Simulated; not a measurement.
# Ta2Ga: a trial structure relaxed, part 3 of 3

Where does Ta2Ga go from the start given, cubic Laves (C15) type (Fd-3m, No. 227)?

DFT r2SCAN, scalar-relativistic, plane waves, PAW. Earlier steps stand in the parts before.

### Step 4. Full relaxation

Contents of input.yaml:

```yaml
crystal:
  lattice:
    - [0.0, 3.845911362, 3.845911362]
    - [3.845911362, 0.0, 3.845911362]
    - [3.845911362, 3.845911362, 0.0]
  atoms:
    - { symbol: Ta, position: [0.125, 0.125, 0.125] }
    - { symbol: Ta, position: [0.625, 0.125, 0.125] }
    - { symbol: Ta, position: [0.125, 0.125, 0.625] }
    - { symbol: Ta, position: [0.125, 0.625, 0.125] }
    - { symbol: Ga, position: [0.5, 0.5, 0.5] }
    - { symbol: Ga, position: [0.75, 0.75, 0.75] }
basis:
  ecutwfc: 500
kpoints:
  mp_grid: { grid: [8, 8, 8] }
hamiltonian:
  xc: r2scan
scf:
  occupations: { method: gaussian, width: 0.1 }
output:
  forces: true
  stress: true
  eigenvalues: true
relax:
  adjacent_minimum: "off"
  f_tol: 0.01
  max_steps: 80
  cell: { stress_tol: 0.05 }
```

On the command line:

```bash
dft run input.yaml --threads 1 --pin off --max-ram 2560MiB --backend cpu --events-out ev --progress --plain --runs-dir out
```

Log:

```text
Warning: RAYON_NUM_THREADS=1 ignored (pool sized by the plan → 1); use --threads N
Engine: dft, x86_64-unknown-linux-gnu
Pseudopotentials: kind: paw
Pseudopotential: Ta, paw, valence charge 13, recommended cutoff 500 eV (meta_gga), Ta.paw
Pseudopotential: Ga, paw, valence charge 13, recommended cutoff 500 eV (meta_gga), Ga.paw
Functional definition: r2SCAN
  parameter k0 = 0.174
  parameter k1 = 0.065
  parameter a1 = 4.9479
  exchange = r2scan_x(k0 = k0, k1 = k1, a1 = a1)
  correlation = r2scan_c
Crystal: 6 atoms, lattice volume = 113.770 Å³
Basis set: ecut = 500 eV, 2891 PW (Γ), exchange–correlation on 160×160×160 points (64 copies of the dense FFT grid, shifted against one another)
Bands: 47, of which v1, the nominal top of the filled ones, is band 39 counted from 1 (38 counted from 0)
Symmetry: 48 space group operations
Space group: Fd-3m (ITA 227), of the structure as read, at distance tolerance 4.8e-5 Å
k-points: 29 of 512
Non-local potential: Ta, projectors of the file, l = 0: 3, l = 1: 2, l = 2: 2, l = 3: 1
Non-local potential: Ga, projectors of the file, l = 0: 2, l = 1: 2, l = 2: 3, l = 3: 1
PAW form: soft (Blöchl's): semilocal exchange-correlation on the pseudo side does not see the compensation charge
PAW frozen core: Ta, regenerated for the run's functional (the file was generated under x = pbe(κ = 0.804, μ = 0.2195149727645171), c = pbe(β = 0.06672455060314922))
PAW frozen core: Ga, regenerated for the run's functional (the file was generated under x = pbe(κ = 0.804, μ = 0.2195149727645171), c = pbe(β = 0.06672455060314922))
PAW one-centre angular grid: Ta, 590 points (default); XC on 160 Gauss nodes
PAW one-centre angular grid: Ga, 590 points (default); XC on 160 Gauss nodes
Initial density: superposition of atomic densities (neutral atoms: chi_scale 0, normalization atom), corrected by the library's trained network
Initial wavefunctions: pseudopotential atomic-orbital guess
Functional: x = r2scan, c = r2scan; τ floored in thin density (d = 2e-4 eV/Å³)
SCF iter   1: F=—  HF=-47354.655619 eV  |F-HF|=—  |Δ(HF+E_count)|=         —  Δρ=1.05e-2  dr2=1.51e-1  dr2_τ=1.03e-1  ethr=1.77e-3  ⟨swp⟩=5.8  Hψ=5350  notcnv=0
preconditioner: auto → Kerker (q_TF=auto, 2.562 Å⁻¹)  [metal: Δε(μ)=0.007 eV  Ē_g=10.301 eV  σ=0.100 eV  W_gap=0.04  n_scr=26 (ndim 8)  ℏωp=23.6 eV  f_vac=0.000  D(μ)=6.46/eV (n_scr^D=58)]
SCF iter   2: F=—  HF=-47354.717262 eV  |F-HF|=—  |Δ(HF+E_count)|=   6.16e-2  Δρ=5.16e-3  dr2=4.45e-2  dr2_τ=1.01e-3  ethr=1.93e-4  ⟨swp⟩=2.0  Hψ=2418  notcnv=0  defer=44
SCF iter   3: F=—  HF=-47354.715173 eV  |F-HF|=—  |Δ(HF+E_count)|=   2.09e-3  Δρ=1.92e-3  dr2=4.15e-3  dr2_τ=1.48e-4  ethr=5.71e-5  ⟨swp⟩=2.5  Hψ=1808  notcnv=0  defer=44
SCF iter   4: F=—  HF=-47354.714123 eV  |F-HF|=—  |Δ(HF+E_count)|=   1.05e-3  Δρ=6.37e-4  dr2=4.72e-4  dr2_τ=2.36e-5  ethr=5.32e-6  ⟨swp⟩=2.0  Hψ=1968  notcnv=0  defer=44
SCF iter   5: F=—  HF=-47354.714211 eV  |F-HF|=—  |Δ(HF+E_count)|=   8.80e-5  Δρ=1.77e-4  dr2=3.84e-5  dr2_τ=2.86e-6  ethr=6.05e-7  ⟨swp⟩=3.0  Hψ=2484  notcnv=0  defer=44
SCF iter   6: F=—  HF=-47354.714223 eV  |F-HF|=—  |Δ(HF+E_count)|=   1.19e-5  Δρ=4.55e-5  dr2=2.14e-6  dr2_τ=7.13e-8  ethr=4.92e-8  ⟨swp⟩=2.0  Hψ=1691  notcnv=0  defer=47
SCF iter   7: F=—  HF=-47354.714226 eV  |F-HF|=—  |Δ(HF+E_count)|=   2.77e-6  Δρ=1.21e-5  dr2=1.87e-7  dr2_τ=2.78e-9  ethr=2.74e-9  ⟨swp⟩=2.0  Hψ=1680  notcnv=0  defer=47
SCF iter   8: F=-47354.714226 eV  HF=-47354.714226 eV  |F-HF|=7.71e-9  |Δ(HF+E_count)|=   2.19e-7  Δρ=4.30e-6  dr2=2.77e-8  dr2_τ=1.11e-9  ethr=1.28e-10  ⟨swp⟩=11.0  Hψ=5920  notcnv=0
SCF 1 converged in 8 iterations: F = -47354.714226 eV  dr2 = 2.77e-8
relax step   1: F+E_penalty+E_count = -47354.71422615 eV  Δ(F+E_penalty+E_count) = +0.000e0 eV  max|allowed force component| = 1.234e-17 eV/Å  Δτ_max = 0.0000 Å  P = -0.748 GPa  Ω = 113.770 Å³  (8 SCF iters, dr2 threshold 1.00e-7 eV, accepted)
Crystal: 6 atoms, lattice volume = 112.359 Å³
Basis set: ecut = 500 eV, 2837 PW (Γ), exchange–correlation on 160×160×160 points (64 copies of the dense FFT grid, shifted against one another)
Initial density: handed on by an earlier stage of this run
Initial wavefunctions: those handed on with the density
iter 1 solved again at ethr=9.58e-6 eV; its pass at ethr=3.10e-3 eV (dr2=7.47e-3 eV) is discarded
SCF iter   1: F=—  HF=-47354.703406 eV  |F-HF|=—  |Δ(HF+E_count)|=         —  Δρ=1.33e-3  dr2=7.66e-3  dr2_τ=8.79e-3  ethr=9.58e-6  ⟨swp⟩=2.0  Hψ=5958  notcnv=0
preconditioner: auto → Kerker (q_TF=auto, 2.567 Å⁻¹)  [metal: Δε(μ)=0.032 eV  Ē_g=10.271 eV  σ=0.100 eV  W_gap=0.17  n_scr=26 (ndim 8)  ℏωp=23.8 eV  f_vac=0.000  D(μ)=6.38/eV (n_scr^D=58)]
SCF iter   2: F=—  HF=-47354.714180 eV  |F-HF|=—  |Δ(HF+E_count)|=   1.08e-2  Δρ=6.83e-4  dr2=1.95e-3  dr2_τ=3.76e-5  ethr=9.58e-6  ⟨swp⟩=2.0  Hψ=1737  notcnv=0
SCF iter   3: F=—  HF=-47354.713882 eV  |F-HF|=—  |Δ(HF+E_count)|=   2.98e-4  Δρ=2.43e-4  dr2=1.18e-4  dr2_τ=3.57e-6  ethr=2.50e-6  ⟨swp⟩=2.1  Hψ=1708  notcnv=0
SCF iter   4: F=—  HF=-47354.713851 eV  |F-HF|=—  |Δ(HF+E_count)|=   3.10e-5  Δρ=8.15e-5  dr2=9.73e-6  dr2_τ=6.57e-7  ethr=1.52e-7  ⟨swp⟩=2.0  Hψ=2026  notcnv=0
SCF iter   5: F=—  HF=-47354.713851 eV  |F-HF|=—  |Δ(HF+E_count)|=   2.28e-7  Δρ=2.75e-5  dr2=8.20e-7  dr2_τ=1.78e-7  ethr=1.25e-8  ⟨swp⟩=2.0  Hψ=2041  notcnv=0
SCF iter   6: F=-47354.713852 eV  HF=-47354.713851 eV  |F-HF|=1.50e-7  |Δ(HF+E_count)|=   5.91e-7  Δρ=1.36e-5  dr2=1.96e-7  dr2_τ=2.04e-9  ethr=7.69e-10  ⟨swp⟩=5.8  Hψ=5604  notcnv=0
SCF 2 converged in 6 iterations: F = -47354.713852 eV  dr2 = 1.96e-7
relax step   2: F+E_penalty+E_count = -47354.71385152 eV  Δ(F+E_penalty+E_count) = +3.746e-4 eV  max|allowed force component| = 2.236e-17 eV/Å  Δτ_max = 0.0000 Å  P = +0.970 GPa  Ω = 112.359 Å³  energy of the carried Pulay correction = +5.295e-4 eV  (6 SCF iters, dr2 threshold 6.00e-7 eV, rejected (line search))
Crystal: 6 atoms, lattice volume = 113.152 Å³
iter 1 solved again at ethr=3.05e-6 eV; its pass at ethr=3.10e-3 eV (dr2=2.38e-3 eV) is discarded
SCF iter   1: F=—  HF=-47354.712506 eV  |F-HF|=—  |Δ(HF+E_count)|=         —  Δρ=7.57e-4  dr2=2.49e-3  dr2_τ=2.82e-3  ethr=3.05e-6  ⟨swp⟩=2.0  Hψ=5871  notcnv=0
preconditioner: auto → Kerker (q_TF=auto, 2.564 Å⁻¹)  [metal: Δε(μ)=0.002 eV  Ē_g=10.290 eV  σ=0.100 eV  W_gap=0.01  n_scr=26 (ndim 8)  ℏωp=23.7 eV  f_vac=0.000  D(μ)=6.66/eV (n_scr^D=58)]
SCF iter   2: F=—  HF=-47354.716023 eV  |F-HF|=—  |Δ(HF+E_count)|=   3.52e-3  Δρ=3.86e-4  dr2=6.25e-4  dr2_τ=1.18e-5  ethr=3.05e-6  ⟨swp⟩=2.0  Hψ=1735  notcnv=0
SCF iter   3: F=—  HF=-47354.715929 eV  |F-HF|=—  |Δ(HF+E_count)|=   9.40e-5  Δρ=1.44e-4  dr2=4.02e-5  dr2_τ=1.05e-6  ethr=8.02e-7  ⟨swp⟩=2.7  Hψ=1963  notcnv=0
SCF iter   4: F=—  HF=-47354.715921 eV  |F-HF|=—  |Δ(HF+E_count)|=   8.01e-6  Δρ=4.81e-5  dr2=3.56e-6  dr2_τ=2.13e-7  ethr=5.16e-8  ⟨swp⟩=2.0  Hψ=2018  notcnv=0
SCF iter   5: F=—  HF=-47354.715920 eV  |F-HF|=—  |Δ(HF+E_count)|=   7.89e-7  Δρ=1.46e-5  dr2=2.21e-7  dr2_τ=7.47e-8  ethr=4.56e-9  ⟨swp⟩=2.0  Hψ=2038  notcnv=0
SCF iter   6: F=—  HF=-47354.715920 eV  |F-HF|=—  |Δ(HF+E_count)|=   1.59e-7  Δρ=7.90e-6  dr2=6.15e-8  dr2_τ=8.60e-10  ethr=2.83e-10  ⟨swp⟩=2.0  Hψ=1975  notcnv=0
SCF iter   7: F=—  HF=-47354.715920 eV  |F-HF|=—  |Δ(HF+E_count)|=   5.76e-8  Δρ=1.86e-6  dr2=3.14e-9  dr2_τ=1.04e-10  ethr=7.89e-11  ⟨swp⟩=2.0  Hψ=1741  notcnv=0
SCF iter   8: F=—  HF=-47354.715920 eV  |F-HF|=—  |Δ(HF+E_count)|=   3.88e-9  Δρ=5.69e-7  dr2=3.55e-10  dr2_τ=1.33e-11  ethr=4.03e-12  ⟨swp⟩=2.0  Hψ=2037  notcnv=0
SCF iter   9: F=-47354.715920 eV  HF=-47354.715920 eV  |F-HF|=2.91e-11  |Δ(HF+E_count)|=  4.95e-10  Δρ=8.59e-8  dr2=7.09e-12  dr2_τ=6.31e-13  ethr=1.00e-12  ⟨swp⟩=5.1  Hψ=5257  notcnv=0
SCF 3 converged in 9 iterations: F = -47354.715920 eV  dr2 = 7.09e-12
relax step   3: F+E_penalty+E_count = -47354.71592003 eV  Δ(F+E_penalty+E_count) = -1.694e-3 eV  max|allowed force component| = 1.210e-16 eV/Å  Δτ_max = 0.0000 Å  P = -0.008 GPa  Ω = 113.152 Å³  energy of the carried Pulay correction = +2.312e-4 eV  (9 SCF iters, accepted)
Initial wavefunctions: pseudopotential atomic-orbital guess (no wavefunctions were taken with the density)
iter 1 solved again at ethr=1.63e-8 eV; its pass at ethr=3.10e-3 eV (dr2=1.27e-5 eV) is discarded
SCF iter   1: F=—  HF=-47354.715688 eV  |F-HF|=—  |Δ(HF+E_count)|=         —  Δρ=1.16e-5  dr2=2.53e-8  dr2_τ=1.52e-7  ethr=1.63e-8  ⟨swp⟩=4.0  Hψ=9579  notcnv=0
preconditioner: auto → Kerker (q_TF=auto, 2.564 Å⁻¹)  [metal: Δε(μ)=0.005 eV  Ē_g=10.272 eV  σ=0.100 eV  W_gap=0.03  n_scr=26 (ndim 8)  ℏωp=23.7 eV  f_vac=0.000  D(μ)=6.61/eV (n_scr^D=58)]
SCF iter   2: F=—  HF=-47354.715688 eV  |F-HF|=—  |Δ(HF+E_count)|=   6.64e-7  Δρ=7.12e-6  dr2=1.79e-8  dr2_τ=4.74e-9  ethr=3.24e-11  ⟨swp⟩=2.1  Hψ=2538  notcnv=0
SCF iter   3: F=—  HF=-47354.715688 eV  |F-HF|=—  |Δ(HF+E_count)|=   6.09e-9  Δρ=1.70e-6  dr2=7.09e-10  dr2_τ=5.13e-10  ethr=2.30e-11  ⟨swp⟩=2.0  Hψ=1945  notcnv=0
SCF iter   4: F=—  HF=-47354.715688 eV  |F-HF|=—  |Δ(HF+E_count)|=   1.16e-9  Δρ=3.46e-7  dr2=8.88e-11  dr2_τ=6.86e-12  ethr=1.00e-12  ⟨swp⟩=2.0  Hψ=2038  notcnv=0
SCF iter   5: F=-47354.715688 eV  HF=-47354.715688 eV  |F-HF|=5.82e-11  |Δ(HF+E_count)|=  1.02e-10  Δρ=1.35e-7  dr2=1.28e-11  dr2_τ=1.83e-12  ethr=1.00e-12  ⟨swp⟩=6.1  Hψ=4973  notcnv=0
SCF 4 converged in 5 iterations: F = -47354.715688 eV  dr2 = 1.28e-11
relax step   4: F+E_penalty+E_count = -47354.71568827 eV  Δ(F+E_penalty+E_count) = +2.318e-4 eV  max|allowed force component| = 1.284e-16 eV/Å  Δτ_max = 0.0000 Å  P = -0.009 GPa  Ω = 113.152 Å³  stress off target by 8.67e-3 GPa  SCF on the basis re-selected at this cell (its energy is not comparable with the rows above)  (5 SCF iters)
basis re-selected at this cell: Δ(F+E_penalty+E_count) = +2.318e-4 eV, ΔP = -0.001 GPa vs the last step (what re-selecting the basis moved, of the pressure what is left beyond the Pulay correction that the steps carried, after the strain that the cell walked since its last selection, with what the two solves' SCF thresholds leave and, on support functions, any second-order correction that the steps lacked; it is no measure of the basis error at this ecutwfc). This SCF's stress stands 8.67e-3 GPa from its target on what of the cell is left free (relax.cell.stress_tol is 5.00e-2 GPa) and its largest allowed force component is 1.28e-16 eV/Å (relax.f_tol is 1.00e-2 eV/Å): within both
SCF converged after 5 iterations
Free energy (F): -47354.715688 eV
Harris-Foulkes:  -47354.715688 eV  (|F-HF|=5.82e-11)
Internal energy: -47354.682653 eV  (E = F + TS)
E sigma→0 (E₀):  -47354.699171 eV
Entropy (-TS):   -0.033035 eV (-5.506 meV/atom)
Fermi energy:    15.108765 eV
--- Per-component energies (eV) ---
  E_band       = -598.650304
  E_kinetic    = 1700.232260
  E_local      = -6053.682063  (includes V_loc(G=0)·N_el)
  E_nonlocal   = 918.980092
  E_hartree    = 2562.537057
  E_xc         = -939.799025
  E_vxc        = -1005.082516  (∫ρ·V_xc dr)
  E_paw        = -37702.647431  (= ΣΔE_a)
  E_vpaw       = -1336.075447  (= ΣTr[D̂ρ^β])
  E_aug_tail   = 0.000261  (compensation charges beyond the density's cutoff)
  E_vtau       = 51.902986  (kinetic-family band-sum trace: ∫τ·v_τ [+ j·A + Jᵃ·Aᵃ] dr)
  E_ewald      = -7835.972542
  E_core_change = -4.331261  (= ΣΔE_core)
  E_smearing   = -0.033035  (= −TS)
  E_closure    = 0.000000  (closes the sum)
  Σ components = -47354.715688   (vs F -47354.715688, Δ=0.00e0)
--- Forces (eV/Å), atoms counted from 1 ---
  atom   1  Ta     0.00000000    -0.00000000    -0.00000000
  atom   2  Ta     0.00000000    -0.00000000     0.00000000
  atom   3  Ta     0.00000000    -0.00000000     0.00000000
  atom   4  Ta     0.00000000     0.00000000    -0.00000000
  atom   5  Ga     0.00000000     0.00000000     0.00000000
  atom   6  Ga    -0.00000000    -0.00000000    -0.00000000
  max |Σ_I F_I| component: 3.47e-17 eV/Å
--- Stress (GPa, compression-positive) ---
       -0.008670       0.000000       0.000000
        0.000000      -0.008670       0.000000
        0.000000       0.000000      -0.008670
  P = ⅓ Tr σ = -0.0087 GPa (-0.087 kbar)
--- Band table (eV; the first three rows and the last of 29) ---
  k-point 0: bands = ["-54.2471", "-54.0363", "-54.0363", "-54.0363", "-21.3703", "-20.6188", "-20.6188", "-20.6188", "-20.3848", "-20.3848", "-19.6519", "-19.6519", "-19.6519", "-19.2199", "-19.2199", "-19.2199", "0.0642", "0.0642", "0.0659", "0.0659", "0.0659", "0.1163", "0.1163", "0.1222", "0.1222", "0.1222", "5.3956", "9.0833", "11.1683", "11.1683", "11.1683", "11.6496", "11.6496", "11.6496", "12.0086", "13.3960", "13.3960", "15.3016", "15.3016", "15.3016", "18.4136", "18.9459", "18.9459", "18.9459", "18.9735", "18.9735", "18.9735"]
  k-point 1: bands = ["-54.2412", "-54.0423", "-54.0363", "-54.0363", "-21.3234", "-20.6050", "-20.5975", "-20.5975", "-20.3736", "-20.3736", "-19.6794", "-19.6794", "-19.6518", "-19.2964", "-19.2301", "-19.2301", "0.0596", "0.0596", "0.0675", "0.0708", "0.0708", "0.1133", "0.1133", "0.1198", "0.1244", "0.1244", "5.5553", "9.2276", "10.5169", "11.2894", "11.2894", "11.5194", "11.7520", "11.7520", "12.9251", "13.4497", "13.4497", "14.8173", "15.2202", "15.2202", "18.2219", "18.2219", "18.5003", "18.9262", "18.9537", "18.9923", "18.9923"]
  k-point 2: bands = ["-54.2254", "-54.0587", "-54.0363", "-54.0363", "-21.2045", "-20.5511", "-20.5507", "-20.5507", "-20.3276", "-20.3276", "-19.7633", "-19.7633", "-19.6517", "-19.5072", "-19.2514", "-19.2514", "0.0573", "0.0573", "0.0691", "0.0736", "0.0736", "0.1094", "0.1094", "0.1163", "0.1265", "0.1265", "6.0165", "9.4406", "9.7382", "11.4738", "11.6278", "11.6278", "12.0069", "12.0069", "13.5778", "13.5778", "13.8609", "14.6040", "15.0705", "15.0705", "17.0556", "17.0556", "17.3968", "18.7078", "18.8165", "18.9983", "18.9983"]
  k-point 28: bands = ["-54.1426", "-54.1426", "-54.0362", "-54.0362", "-20.6319", "-20.6319", "-20.3994", "-20.3994", "-20.1047", "-20.1047", "-20.0888", "-20.0888", "-19.8004", "-19.8004", "-19.3988", "-19.3988", "0.0502", "0.0502", "0.0813", "0.0813", "0.0866", "0.0866", "0.0988", "0.0988", "0.1374", "0.1374", "8.2476", "8.2476", "10.1826", "10.1826", "12.7984", "12.7984", "12.8277", "12.8277", "13.3971", "13.3971", "14.1354", "14.1354", "14.9243", "14.9243", "16.1078", "16.1078", "16.9517", "16.9517", "17.3350", "17.3350", "18.7444"]
--- Relaxed structure (3 steps of the walk, 2 accepted, 1 SCFs on fresh bases) ---
  F+E_penalty+E_count = -47354.71568827 eV   max|allowed force component| = 1.284e-16 eV/Å   (the final SCF, on the basis selected at the relaxed cell)
  cell:  # Å, volume = 113.1517 Å³
    - [6.369215041119487e-35, 3.8389319638573265, 3.8389319638573265]
    - [3.8389319638573265, 5.095372032895589e-35, 3.8389319638573265]
    - [3.8389319638573265, 3.8389319638573265, 6.369215041119487e-35]
  atoms:
    - { symbol: Ta, position: [0.125, 0.125, 0.125] }
    - { symbol: Ta, position: [0.625, 0.125, 0.125] }
    - { symbol: Ta, position: [0.125, 0.125, 0.625] }
    - { symbol: Ta, position: [0.125, 0.625, 0.125] }
    - { symbol: Ga, position: [0.5, 0.5, 0.5] }
    - { symbol: Ga, position: [0.7500000000000001, 0.7500000000000001, 0.7500000000000001] }
```

It took 80 s on 1 thread of Intel Xeon Platinum 8259CL at 2.50GHz (Skylake/Cascade Lake), shared host; peak memory 0.81 GiB.

Relaxation path:

| step | E - E(step 1) (eV/cell) | largest force component (eV/Å) | pressure (GPa) | volume (Å³) |
| --- | --- | --- | --- | --- |
| 1 | 0.0000 | 0.0000 | -0.75 | 113.77 |
| 2 | 0.0004 | 0.0000 | 0.97 | 112.36 |
| 3 | -0.0017 | 0.0000 | -0.01 | 113.15 |
| 4 | -0.0015 | 0.0000 | -0.01 | 113.15 |

Step 1 is the start. Step 4 repeats the geometry before it on a plane-wave basis chosen anew for that cell, so its energy need not be comparable with the rows above. Step 2 was tried and not accepted.

Lengths and angles in the start's conventional setting:

|  | before | after | change |
| --- | --- | --- | --- |
| a (Å) | 7.692 | 7.678 | -0.2 % |
| b (Å) | 7.692 | 7.678 | -0.2 % |
| c (Å) | 7.692 | 7.678 | -0.2 % |
| volume (Å³/atom) | 18.96 | 18.86 | -0.5 % |
| shortest distance (Å) | 2.719 | 2.715 | -0.2 % |
| space group (0.01 Å) | Fd-3m | Fd-3m | same |

The run keeps the 48 symmetry operations of the start, so it could not have lowered the symmetry.

### Step 5. Results

What follows sums up all 3 parts. Changes of volume or cell count from the first structure of part 1.

Formation energies count from the elements, computed with the same settings in runs not shown here.

```
                          quantity                                                                      value
               cell (conventional)  a = 7.678 Å, b = 7.678 Å, c = 7.678 Å, α = 90.00°, β = 90.00°, γ = 90.00°
                       space group                                                            Fd-3m (No. 227)
                            volume                                                              18.86 Å³/atom
                   gap on the mesh                                                               none (metal)
formation energy from the elements                                                             +0.519 eV/atom
```

What this shows: The space group stayed Fd-3m, and from the first guess the volume went from 17.13 to 18.86 Å³/atom. The formation energy of +0.52 eV/atom is positive, so the elements lie lower than this structure; another structure of the compound can lie lower. The runs treat Ta without spin-orbit coupling.
